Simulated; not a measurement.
# B3Se: a trial structure relaxed

Where does B3Se go from the start given, Ni3Sn (D0_19) type (P6_3/mmc, No. 194)?

Program: an electronic-structure code. Level of theory: DFT PBE, scalar-relativistic, plane waves, PAW. These are calculated values, not measurements.

## 1. The structure to begin with

Symmetry: P6_3/mmc, No. 194, hexagonal system. The conventional cell has a = 5.104 Å, b = 5.104 Å, c = 4.096 Å, α = 90.00°, β = 90.00°, γ = 120.00°. Around B (site symmetry mm2) lie 4 Se at 2.52 to 2.55 Å and 8 B at 2.52 to 2.56 Å. Se (site symmetry -6m2) is surrounded by 12 B at 2.52 to 2.55 Å.

Coordinates:

```
B Se
1.0
     5.10361    0.00000    0.00000
    -2.55181    4.41986    0.00000
     0.00000    0.00000    4.09644
B Se
6 2
Direct
  0.83300 0.66600 0.25000
  0.16700 0.83300 0.75000
  0.33400 0.16700 0.25000
  0.16700 0.33400 0.75000
  0.83300 0.16700 0.25000
  0.66600 0.83300 0.75000
  0.33333 0.66667 0.25000
  0.66667 0.33333 0.75000
```

This is candidate A: Ni3Sn (D0_19) type (P6_3/mmc, No. 194).

## 2. A first look at the start (candidate A)

input.yaml reads:

```yaml
crystal:
  lattice:
    - [5.1036148737, 0.0, 0.0]
    - [-2.5518074369, 4.4198601318, 0.0]
    - [0.0, 0.0, 4.0964383847]
  atoms:
    - { symbol: B, position: [0.833, 0.666, 0.25] }
    - { symbol: B, position: [0.167, 0.833, 0.75] }
    - { symbol: B, position: [0.334, 0.167, 0.25] }
    - { symbol: B, position: [0.167, 0.334, 0.75] }
    - { symbol: B, position: [0.833, 0.167, 0.25] }
    - { symbol: B, position: [0.666, 0.833, 0.75] }
    - { symbol: Se, position: [0.3333333333, 0.6666666667, 0.25] }
    - { symbol: Se, position: [0.6666666667, 0.3333333333, 0.75] }
basis:
  ecutwfc: 420
kpoints:
  mp_grid: { grid: [6, 6, 4] }
hamiltonian:
  xc: pbe
scf:
  occupations: { method: gaussian, width: 0.1 }
  lower_state_search: "off"
output:
  forces: true
  stress: true
  eigenvalues: true
```

Run with:

```
$ dft run input.yaml --threads 1 --pin off --max-ram 2560MiB --backend cpu --events-out ev --progress --plain --runs-dir out
```

Log (excerpt; [...] marks lines left out):

```text
[...]
SCF converged after 7 iterations
Free energy (F): -11855.844372 eV
[...]
E sigma→0 (E₀):  -11855.838730 eV
Entropy (-TS):   -0.011283 eV (-1.410 meV/atom)
Fermi energy:    9.991841 eV
[...]
--- Forces (eV/Å), atoms counted from 1 ---
  atom   1  B     -0.00000000     0.71144258     0.00000000
  atom   2  B     -0.61612735     0.35572129    -0.00000000
  atom   3  B     -0.61612735    -0.35572129    -0.00000000
  atom   4  B      0.00000000    -0.71144258     0.00000000
  atom   5  B      0.61612735    -0.35572129     0.00000000
  atom   6  B      0.61612735     0.35572129     0.00000000
  atom   7  Se     0.00000000     0.00000000     0.00000000
  atom   8  Se    -0.00000000    -0.00000000    -0.00000000
[...]
--- Stress (GPa, compression-positive) ---
      -13.341956      -0.000000      -0.000000
       -0.000000     -13.341956       0.000000
       -0.000000       0.000000      -8.099808
  P = ⅓ Tr σ = -11.5946 GPa (-115.946 kbar)
--- Band table (eV; the first three rows and the last of 21) ---
[...]
```

It took 4.3 s on 1 thread of Intel Xeon Platinum 8488C (Sapphire Rapids), shared host; peak memory 0.42 GiB.

The probe gives pressure -11.6 GPa, largest force 0.71 eV/Å, gap on this mesh none (metal). With stress or forces this large, a rough relaxation on a coarse mesh goes ahead of the careful one.

[end of part 1 of 4]
